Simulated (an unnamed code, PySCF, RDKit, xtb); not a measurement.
# Isomers of C3H9NSn, a sample narrowed down, part 2 of 2

A sample of isomers of C3H9NSn is drawn. Aim: find which of them has the lowest free energy at 298.15 K, then its properties. The sample is small against all isomers, and the most stable one of this formula need not be in it.

xtb, the unnamed code and PySCF; isolated molecules. Earlier steps stand in the parts before.

**10. c584d at MP2/def2-TZVPP**

Contents of input.yaml:

```yaml
crystal:
  periodic: [false, false, false]
  atoms:
    - {symbol: C, position_ang: [1.105631, 1.162561, 2.277378]}
    - {symbol: C, position_ang: [-0.175555, 1.382848, 1.486157]}
    - {symbol: C, position_ang: [-0.864488, 0.080579, 1.096505]}
    - {symbol: N, position_ang: [-0.524043, -2.905580, 0.407230]}
    - {symbol: Sn, position_ang: [0.319508, -1.196055, -0.286678]}
    - {symbol: H, position_ang: [0.909028, 0.596952, 3.202898]}
    - {symbol: H, position_ang: [1.844763, 0.583770, 1.694465]}
    - {symbol: H, position_ang: [1.586874, 2.111278, 2.560767]}
    - {symbol: H, position_ang: [-0.857107, 2.020078, 2.079794]}
    - {symbol: H, position_ang: [0.055753, 1.972194, 0.579810]}
    - {symbol: H, position_ang: [-1.114995, -0.516556, 1.991855]}
    - {symbol: H, position_ang: [-1.820036, 0.279955, 0.577101]}
    - {symbol: H, position_ang: [-0.319023, -3.828522, 0.038370]}
    - {symbol: H, position_ang: [-1.212669, -2.955756, 1.152661]}
basis:
  gaussian:
    orbitals: def2-TZVPP
correlation:
  method: mp2
  frozen_orbitals: {"N": 1, C: 1, Sn: 4, H: 0}
```

Launch:

```sh
$ dft run input.yaml --threads 2 --pin off --max-ram 6090MiB --events-out events.jsonl --progress --plain --runs-dir runs
```

What it wrote:

```text
Warning: RAYON_NUM_THREADS=2 ignored (pool sized by the plan → 2); use --threads N
Functional definition: HF
  name "HF"
  exchange = exact_x
  correlation = 0
1923 factors; integrals over basis functions are off by at most 1.0e-3 eV
mean field evaluation 1: about -10516.2331 eV, gradient 5.2e1 eV
mean field evaluation 2: about -10516.4234 eV, gradient 5.2e1 eV
mean field evaluation 4: about -10522.8960 eV, gradient 5.0e0 eV
mean field evaluation 8: about -10523.0076 eV, gradient 4.3e-1 eV
mean field evaluation 16: about -10523.0087 eV, gradient 1.5e-6 eV
mean field -10523.00873943 eV, -386.7134384225 hartree, gradient 1.5e-6 eV, S^2 0.000000; 0 other end points of the search recorded, 0 dependent functions left out
8 core orbitals not correlated: weight in the atoms' cores, before any rotation towards them, 1.000 or more for the frozen orbitals, at most 0.000 for the correlated occupied ones
reference -10523.00873943 eV, -386.7134384225 hartree; 20, 20 occupied and 272, 272 virtual orbitals, 1923 factors
second order -29.02275066 eV of doubles, -0.00000000 eV of singles
Total energy: -10552.03149009 eV, -387.7800048371 hartree
```

Run time: 9.6 s. Hardware: 2 threads of Arm Neoverse V2, shared host; peak memory 0.93 GiB.

**11. c023b at CCSD(T)/def2-SVP**

Contents of input.yaml:

```yaml
crystal:
  periodic: [false, false, false]
  atoms:
    - symbol: C
      position_ang: [0.292045, 0.606019, 2.653193]
    - symbol: C
      position_ang: [0.266757, 0.764318, 1.138410]
    - symbol: C
      position_ang: [-1.142404, 0.659819, 0.569518]
    - symbol: "N"
      position_ang: [0.574005, -2.293566, 0.845730]
    - symbol: Sn
      position_ang: [1.639491, -0.709239, 0.156282]
    - symbol: H
      position_ang: [1.304015, 0.733758, 3.073066]
    - symbol: H
      position_ang: [-0.062324, -0.390341, 2.967852]
    - symbol: H
      position_ang: [-0.358740, 1.349184, 3.151605]
    - symbol: H
      position_ang: [0.680850, 1.755249, 0.878815]
    - symbol: H
      position_ang: [-1.587289, -0.332763, 0.754138]
    - symbol: H
      position_ang: [-1.822117, 1.404706, 1.024974]
    - symbol: H
      position_ang: [-1.169943, 0.825665, -0.520672]
    - symbol: H
      position_ang: [-0.260839, -2.237027, 1.422618]
    - symbol: H
      position_ang: [0.815383, -3.260802, 0.655401]
basis:
  gaussian:
    orbitals: def2-SVP
correlation:
  method: ccsd_t
  frozen_orbitals: {"N": 1, C: 1, Sn: 4, H: 0}
```

Launch:

```sh
$ dft run input.yaml --threads 2 --pin off --max-ram 6090MiB --events-out events.jsonl --progress --plain --runs-dir runs
```

What it wrote, shortened:

```text
Warning: RAYON_NUM_THREADS=2 ignored (pool sized by the plan → 2); use --threads N
[... 2 set-up lines as earlier in the session ...]
[...]
1395 factors; integrals over basis functions are off by at most 1.6e-3 eV
[...]
mean field -10517.26279853 eV, -386.5022789893 hartree, gradient 3.2e-6 eV, S^2 0.000000; 0 other end points of the search recorded, 0 dependent functions left out
8 core orbitals not correlated: weight in the atoms' cores, before any rotation towards them, 1.000 or more for the frozen orbitals, at most 0.000 for the correlated occupied ones
reference -10517.26279853 eV, -386.5022789893 hartree; 20, 20 occupied and 99, 99 virtual orbitals, 1395 factors
second order -19.38030702 eV of doubles, -0.00000000 eV of singles
cycle   1  -20.32980304 eV  change   -9.5e-1 eV  update   1.2e-1
[...]
cycle  10  -21.04353938 eV  change    2.1e-5 eV  update   2.1e-5
perturbative correction -0.68419317 eV, -0.0251436351 hartree
Total energy: -10538.99053108 eV, -387.3007584328 hartree
```

It took 29 s on 2 threads of Arm Neoverse V2, shared host; peak memory 0.94 GiB.

**12. Putting it together**

Energies in kcal/mol from c584d; G adds the thermal terms to the CCSD(T)/def2-SVP + MP2/def2-TZVPP - MP2/def2-SVP energy. The columns left of the relaxed level are at the tight-binding geometries.

```tsv
label	SMILES	spin	GFN2-xTB	HF/STO-3G	r2SCAN-D4/def2-SVP	PBE0-D4/def2-SVP	HF/def2-SVP	MP2/def2-SVP	CCSD(T)/def2-SVP + MP2/def2-TZVPP - MP2/def2-SVP	G	share at equilibrium	T1
c584d	CC[CH2][Sn][NH2]	singlet	0.0	0.0	0.0	0.0	0.0	0.0	0.0	0.0	92.0 %	0.014
c023b	C[CH](C)[Sn][NH2]	singlet	2.4	2.6	1.5	1.1	2.5	0.7	1.1	1.5	7.7 %	0.014
c016b	CC[NH][Sn][CH3]	singlet	-2.2	-1.8	1.5	1.9	2.0	2.7	3.8	3.6	0.2 %	0.016
c155b	CC(C)[NH][SnH]	singlet	-15.7	9.7	3.1	3.6	4.3	4.0	7.9	7.2	< 0.1 %	0.016
```

Lowest found: c584d, `CC[CH2][Sn][NH2]`, a singlet. Bond lengths: C1–C2 1.522 Å, C2–C3 1.524 Å, C3–Sn5 2.224 Å, N4–Sn5 2.029 Å, C1–H6 1.102 Å, C1–H7 1.105 Å, C1–H8 1.101 Å, C2–H9 1.106 Å, C2–H10 1.106 Å, C3–H11 1.105 Å, C3–H12 1.106 Å, N4–H13 1.015 Å, N4–H14 1.016 Å. Some angles: C1–C2–C3 112.9°, C2–C3–Sn5 114.1°, C3–Sn5–N4 92.8°, C1–C2–H9 108.9°, C1–C2–H10 109.1°, C3–C2–H9 110.6°, C3–C2–H10 109.9°, C2–C1–H6 111.1°, C2–C1–H7 111.4°, C2–C1–H8 112.2°.

```xyz
14

C     1.1056    1.1626    2.2774
C    -0.1756    1.3828    1.4862
C    -0.8645    0.0806    1.0965
N    -0.5240   -2.9056    0.4072
Sn    0.3195   -1.1961   -0.2867
H     0.9090    0.5970    3.2029
H     1.8448    0.5838    1.6945
H     1.5869    2.1113    2.5608
H    -0.8571    2.0201    2.0798
H     0.0558    1.9722    0.5798
H    -1.1150   -0.5166    1.9919
H    -1.8200    0.2800    0.5771
H    -0.3190   -3.8285    0.0384
H    -1.2127   -2.9558    1.1527
```

**13. Density, orbitals and dipole (PBE0/def2-SVPD)**

Contents of input.yaml:

```yaml
crystal:
  periodic: [false, false, false]
  atoms:
    - {symbol: C, position_ang: [1.105631, 1.162561, 2.277378]}
    - {symbol: C, position_ang: [-0.175555, 1.382848, 1.486157]}
    - {symbol: C, position_ang: [-0.864488, 0.080579, 1.096505]}
    - {symbol: "N", position_ang: [-0.524043, -2.905580, 0.407230]}
    - {symbol: Sn, position_ang: [0.319508, -1.196055, -0.286678]}
    - {symbol: H, position_ang: [0.909028, 0.596952, 3.202898]}
    - {symbol: H, position_ang: [1.844763, 0.583770, 1.694465]}
    - {symbol: H, position_ang: [1.586874, 2.111278, 2.560767]}
    - {symbol: H, position_ang: [-0.857107, 2.020078, 2.079794]}
    - {symbol: H, position_ang: [0.055753, 1.972194, 0.579810]}
    - {symbol: H, position_ang: [-1.114995, -0.516556, 1.991855]}
    - {symbol: H, position_ang: [-1.820036, 0.279955, 0.577101]}
    - {symbol: H, position_ang: [-0.319023, -3.828522, 0.038370]}
    - {symbol: H, position_ang: [-1.212669, -2.955756, 1.152661]}
basis:
  gaussian:
    orbitals: def2-SVPD
hamiltonian:
  xc: pbe0
output: {forces: true, orbitals: {seedname: orbitals}}
```

Launch:

```sh
$ dft run input.yaml --threads 2 --pin off --max-ram 6090MiB --events-out events.jsonl --progress --plain --runs-dir runs
```

What it wrote, shortened:

```text
Warning: RAYON_NUM_THREADS=2 ignored (pool sized by the plan → 2); use --threads N
[... 2 set-up lines as earlier in the session ...]
[...]
1937 factors; integrals over basis functions are off by at most 1.1e-3 eV
[...]
mean field -10570.77987170 eV, -388.4689951529 hartree, gradient 2.6e-5 eV, S^2 0.000000; 0 other end points of the search recorded, 0 dependent functions left out
[...]
reference -10570.77991117 eV, -388.4689966036 hartree; 28, 28 occupied and 156, 156 virtual orbitals, 1937 factors
Total energy: -10570.77991117 eV, -388.4689966036 hartree
Atom 0 at     1.105631     1.162561     2.277378 Å, force     0.081541    -0.008810     0.047867 eV/Å
Atom 1 at    -0.175555     1.382848     1.486157 Å, force    -0.021396     0.077909    -0.024913 eV/Å
Atom 2 at    -0.864488     0.080579     1.096505 Å, force    -0.040873    -0.050263    -0.010096 eV/Å
Atom 3 at    -0.524043    -2.905580     0.407230 Å, force    -0.130274    -0.306681     0.079221 eV/Å
Atom 4 at     0.319508    -1.196055    -0.286678 Å, force     0.060398     0.145748    -0.046210 eV/Å
Atom 5 at     0.909028     0.596952     3.202898 Å, force    -0.000803     0.024902    -0.044081 eV/Å
Atom 6 at     1.844763     0.583770     1.694465 Å, force    -0.037863     0.032950     0.030159 eV/Å
Atom 7 at     1.586874     2.111278     2.560767 Å, force    -0.031957    -0.036467    -0.019441 eV/Å
Atom 8 at    -0.857107     2.020078     2.079794 Å, force     0.028241    -0.038323    -0.029984 eV/Å
Atom 9 at     0.055753     1.972194     0.579810 Å, force    -0.008758    -0.029844     0.052790 eV/Å
Atom 10 at    -1.114995    -0.516556     1.991855 Å, force     0.017311     0.026164    -0.035862 eV/Å
Atom 11 at    -1.820036     0.279955     0.577101 Å, force     0.031030    -0.000498     0.026952 eV/Å
Atom 12 at    -0.319023    -3.828522     0.038370 Å, force    -0.024790     0.138314     0.044007 eV/Å
Atom 13 at    -1.212669    -2.955756     1.152661 Å, force     0.078192     0.024900    -0.070411 eV/Å
Dipole moment:    -0.086458    -0.043451     0.075727 e Å
```

Wall time 7.2 s (2 threads of Arm Neoverse V2, shared host); peak memory 0.59 GiB.

**14. Electronic excitations (TD-CAM-B3LYP/def2-SVPD)**

An in-house driver calls PySCF's response routines at TD-CAM-B3LYP/def2-SVPD; it has no typed input.

What it wrote:

```text
coarse grid: 50936 points
cycle   1  E = -385.5053741969  dE = -2.017e+01  |g| = 2.903e+00  |ddm| = 1.334e+01
cycle   2  E = -302.6032960317  dE =  8.290e+01  |g| = 9.978e+00  |ddm| = 8.167e+01
cycle   3  E = -388.3801217385  dE = -8.578e+01  |g| = 7.863e-01  |ddm| = 8.112e+01
cycle   4  E = -388.3682544332  dE =  1.187e-02  |g| = 8.354e-01  |ddm| = 2.045e+00
cycle   5  E = -388.5414689946  dE = -1.732e-01  |g| = 2.011e-01  |ddm| = 1.082e+00
cycle   6  E = -388.5551014612  dE = -1.363e-02  |g| = 6.786e-02  |ddm| = 3.864e-01
cycle   7  E = -388.5562520526  dE = -1.151e-03  |g| = 3.267e-02  |ddm| = 1.984e-01
cycle   8  E = -388.5565714244  dE = -3.194e-04  |g| = 8.111e-03  |ddm| = 6.025e-02
cycle   9  E = -388.5565900931  dE = -1.867e-05  |g| = 2.593e-03  |ddm| = 1.686e-02
cycle  10  E = -388.5565922805  dE = -2.187e-06  |g| = 8.195e-04  |ddm| = 7.343e-03
final grid: 107008 points
cycle  11  E = -388.5566061166  dE = -1.612e-07  |g| = 7.917e-04  |ddm| = 4.598e-03
cycle  12  E = -388.5566060802  dE =  3.633e-08  |g| = 9.614e-04  |ddm| = 2.034e-03
cycle  13  E = -388.5566062966  dE = -2.164e-07  |g| = 1.192e-04  |ddm| = 1.064e-03
cycle  14  E = -388.5566063013  dE = -4.695e-09  |g| = 4.164e-05  |ddm| = 1.751e-04
cycle  15  E = -388.5566063032  dE = -1.902e-09  |g| = 1.125e-05  |ddm| = 2.089e-04
cycle  16  E = -388.5566063033  dE = -8.117e-11  |g| = 4.555e-06  |ddm| = 3.452e-05
converged SCF energy = -388.5566063033

Static polarisability (au): isotropic 92.409, principal 77.830 88.811 110.586

Singlet excitations
state   eV       nm        f      main configurations
  1   3.1187    397.6   0.02544   H->L 0.99
  2   5.0493    245.5   0.02248   H-1->L 0.76, H->L+1 0.20
  3   5.3697    230.9   0.23245   H->L+1 0.73, H-1->L 0.20
  4   5.7017    217.5   0.04012   H-2->L 0.94
  5   5.9368    208.8   0.00316   H->L+2 0.94
  6   6.2100    199.7   0.03632   H-1->L+1 0.89
  7   6.3135    196.4   0.43489   H->L+3 0.91
  8   7.0670    175.4   0.06554   H->L+6 0.52, H->L+5 0.41

Triplet excitations (Tamm-Dancoff, eV): 2.2987 3.8170 4.3933
```

The roots found:

```tsv
excited state	energy (eV)	strength
1	3.119	0.0254
2	5.049	0.0225
3	5.370	0.2324
4	5.702	0.0401
5	5.937	0.0032
6	6.210	0.0363
7	6.314	0.4349
8	7.067	0.0655
```

**15. The cation at the same geometry (PBE0/def2-SVPD)**

input.yaml: that of step 13 with these lines changed.

```diff
@@ -6,3 +6,3 @@
     - {symbol: C, position_ang: [-0.864488, 0.080579, 1.096505]}
-    - {symbol: "N", position_ang: [-0.524043, -2.905580, 0.407230]}
+    - {symbol: N, position_ang: [-0.524043, -2.905580, 0.407230]}
     - {symbol: Sn, position_ang: [0.319508, -1.196055, -0.286678]}
@@ -20,4 +20,7 @@
     orbitals: def2-SVPD
+total_charge: 1
+magnetization:
+  spin_polarized: true
+  initial_magnetization: 1
 hamiltonian:
   xc: pbe0
-output: {forces: true, orbitals: {seedname: orbitals}}
```

Launch:

```sh
$ dft run input.yaml --threads 2 --pin off --max-ram 6090MiB --events-out events.jsonl --progress --plain --runs-dir runs
```

What it wrote:

```text
Warning: RAYON_NUM_THREADS=2 ignored (pool sized by the plan → 2); use --threads N
[... 2 set-up lines as earlier in the session ...]
  parameter a = 0.25
  parameter kappa = 0.804
  parameter beta = 0.06672455060314922
  exchange = (1 - a)*pbe_x(kappa = kappa, mu = beta*pi^2/3) + a*exact_x
  correlation = pbe_c(beta = beta)
1673 factors; their error is unknown
mean field evaluation 1: about -10537.9685 eV, gradient 7.0e1 eV
mean field evaluation 2: about -10454.1149 eV, gradient 1.2e2 eV
mean field evaluation 4: about -10561.5810 eV, gradient 1.6e1 eV
mean field evaluation 8: about -10562.9026 eV, gradient 2.3e-1 eV
mean field evaluation 16: about -10562.9490 eV, gradient 2.4e-3 eV
mean field -10562.94903657 eV, -388.1812172698 hartree, gradient 3.6e-5 eV, S^2 0.761136; 0 other end points of the search recorded, 0 dependent functions left out
reference -10562.94907332 eV, -388.1812186204 hartree; 28, 27 occupied and 156, 157 virtual orbitals, 1673 factors
Total energy: -10562.94907332 eV, -388.1812186204 hartree
```

Wall time 9 s (2 threads of Arm Neoverse V2, shared host); peak memory 0.65 GiB.

Difference from the parent: 7.83 eV.

**16. The anion at the same geometry (PBE0/def2-SVPD)**

Contents of input.yaml:

```yaml
crystal:
  periodic: [false, false, false]
  atoms:
    - symbol: C
      position_ang: [1.105631, 1.162561, 2.277378]
    - symbol: C
      position_ang: [-0.175555, 1.382848, 1.486157]
    - symbol: C
      position_ang: [-0.864488, 0.080579, 1.096505]
    - symbol: "N"
      position_ang: [-0.524043, -2.905580, 0.407230]
    - symbol: Sn
      position_ang: [0.319508, -1.196055, -0.286678]
    - symbol: H
      position_ang: [0.909028, 0.596952, 3.202898]
    - symbol: H
      position_ang: [1.844763, 0.583770, 1.694465]
    - symbol: H
      position_ang: [1.586874, 2.111278, 2.560767]
    - symbol: H
      position_ang: [-0.857107, 2.020078, 2.079794]
    - symbol: H
      position_ang: [0.055753, 1.972194, 0.579810]
    - symbol: H
      position_ang: [-1.114995, -0.516556, 1.991855]
    - symbol: H
      position_ang: [-1.820036, 0.279955, 0.577101]
    - symbol: H
      position_ang: [-0.319023, -3.828522, 0.038370]
    - symbol: H
      position_ang: [-1.212669, -2.955756, 1.152661]
basis:
  gaussian:
    orbitals: def2-SVPD
total_charge: -1
magnetization:
  spin_polarized: true
  initial_magnetization: 1
hamiltonian:
  xc: pbe0
scf:
  lower_state_search: "off"
```

Launch:

```sh
$ dft run input.yaml --threads 2 --pin off --max-ram 6090MiB --events-out events.jsonl --progress --plain --runs-dir runs
```

What it wrote, shortened:

```text
Warning: RAYON_NUM_THREADS=2 ignored (pool sized by the plan → 2); use --threads N
[... 2 set-up lines as earlier in the session ...]
[...]
1673 factors; their error is unknown
[...]
mean field -10570.81891144 eV, -388.4704298369 hartree, gradient 7.0e-6 eV, S^2 0.755425; 0 other end points of the search recorded, 0 dependent functions left out
reference -10570.81895511 eV, -388.4704314418 hartree; 29, 28 occupied and 155, 156 virtual orbitals, 1673 factors
Total energy: -10570.81895511 eV, -388.4704314418 hartree
Checks for a lower state left out: stability, starts, cluster_reference, orbital_swaps, neighbouring_geometries, increment
```

Wall time 6 s (2 threads of Arm Neoverse V2, shared host); peak memory 0.58 GiB.

Parent less the species with the added electron: 0.04 eV.

**17. The triplet at the same geometry (PBE0/def2-SVPD)**

Contents of input.yaml:

```yaml
crystal:
  periodic: [false, false, false]
  atoms:
    - {symbol: C, position_ang: [1.105631, 1.162561, 2.277378]}
    - {symbol: C, position_ang: [-0.175555, 1.382848, 1.486157]}
    - {symbol: C, position_ang: [-0.864488, 0.080579, 1.096505]}
    - {symbol: N, position_ang: [-0.524043, -2.905580, 0.407230]}
    - {symbol: Sn, position_ang: [0.319508, -1.196055, -0.286678]}
    - {symbol: H, position_ang: [0.909028, 0.596952, 3.202898]}
    - {symbol: H, position_ang: [1.844763, 0.583770, 1.694465]}
    - {symbol: H, position_ang: [1.586874, 2.111278, 2.560767]}
    - {symbol: H, position_ang: [-0.857107, 2.020078, 2.079794]}
    - {symbol: H, position_ang: [0.055753, 1.972194, 0.579810]}
    - {symbol: H, position_ang: [-1.114995, -0.516556, 1.991855]}
    - {symbol: H, position_ang: [-1.820036, 0.279955, 0.577101]}
    - {symbol: H, position_ang: [-0.319023, -3.828522, 0.038370]}
    - {symbol: H, position_ang: [-1.212669, -2.955756, 1.152661]}
basis:
  gaussian: {orbitals: def2-SVPD}
magnetization: {spin_polarized: true, initial_magnetization: 2}
hamiltonian: {xc: pbe0}
```

Launch:

```sh
$ dft run input.yaml --threads 2 --pin off --max-ram 6090MiB --events-out events.jsonl --progress --plain --runs-dir runs
```

What it wrote, shortened:

```text
Warning: RAYON_NUM_THREADS=2 ignored (pool sized by the plan → 2); use --threads N
[... 7 set-up lines as earlier in the session ...]
1673 factors; their error is unknown
mean field evaluation 1: about -10555.1729 eV, gradient 5.3e1 eV
mean field evaluation 2: about -10524.2983 eV, gradient 8.7e1 eV
mean field evaluation 4: about -10568.1064 eV, gradient 7.4e0 eV
mean field evaluation 8: about -10568.4029 eV, gradient 2.5e-1 eV
mean field evaluation 16: about -10568.4555 eV, gradient 2.3e-3 eV
mean field -10568.45545296 eV, -388.3835743399 hartree, gradient 6.3e-5 eV, S^2 2.006231; 2 other end points of the search recorded, 0 dependent functions left out
reference -10568.45549277 eV, -388.3835758028 hartree; 29, 27 occupied and 155, 157 virtual orbitals, 1673 factors
Total energy: -10568.45549277 eV, -388.3835758028 hartree
```

Run time: 11 s. Hardware: 2 threads of Arm Neoverse V2, shared host; peak memory 0.66 GiB.

It lies 2.32 eV above the singlet.

**18. Summary of results**

The summary covers parts 1 to 2.

| quantity | value |
| --- | --- |
| lowest structure found | CC[CH2][Sn][NH2], singlet |
| next finalist | C[CH](C)[Sn][NH2], singlet, 1.5 kcal/mol higher in G |
| share at equilibrium, among the finalists | 92.0 % |
| funnel | 59 starts, 55 minima at GFN2-xTB from these starts (58 with those found later), 14 screening runs, 4 relaxed, 4 ranked |
| dipole moment (PBE0/def2-SVPD) | 0.59 D |
| HOMO energy (PBE0/def2-SVPD) | -5.97 eV |
| LUMO energy (PBE0/def2-SVPD) | -1.68 eV |
| HOMO–LUMO gap (PBE0/def2-SVPD) | 4.29 eV |
| lowest excitation (TD-CAM-B3LYP/def2-SVPD) | 3.12 eV (f = 0.025) |
| strongest of the states computed, same level | 6.31 eV (f = 0.435) |
| lowest triplet excitation, same level, Tamm-Dancoff | 2.30 eV |
| vertical ionisation energy | 7.83 eV |
| vertical electron affinity | 0.04 eV |
| vertical triplet less singlet | +2.32 eV |

What this shows: `CC[CH2][Sn][NH2]` comes out lowest. Its margin of 1.5 kcal/mol is inside the likely error of CCSD(T)/def2-SVP + MP2/def2-TZVPP - MP2/def2-SVP with harmonic terms (about 1.5 kcal/mol), so the order of the first two is not settled. With 27 minima in the window unscreened, the next finalist need not be the second lowest, and margin and share hold for the finalists alone. r2SCAN-D4/def2-SVP, PBE0-D4/def2-SVP, HF/def2-SVP and MP2/def2-SVP already put its bonding pattern lowest among the structures in one piece; GFN2-xTB favours the singlet CC(C)[NH][SnH]; HF/STO-3G favours the singlet CC[NH][Sn][CH3]. Spin-orbit coupling, which matters for elements this heavy, is left out. 27 minima inside the window were never screened. The search is not exhaustive (a finite list of starts, one conformer a finalist), so a lower isomer can't be ruled out. Only 12 drawn patterns were tried, so whole families of isomers are missing, and the result ranks only the part of this sample that was screened. The lowest isomer need not be the one that is made and kept in a bottle, which depends on barriers.
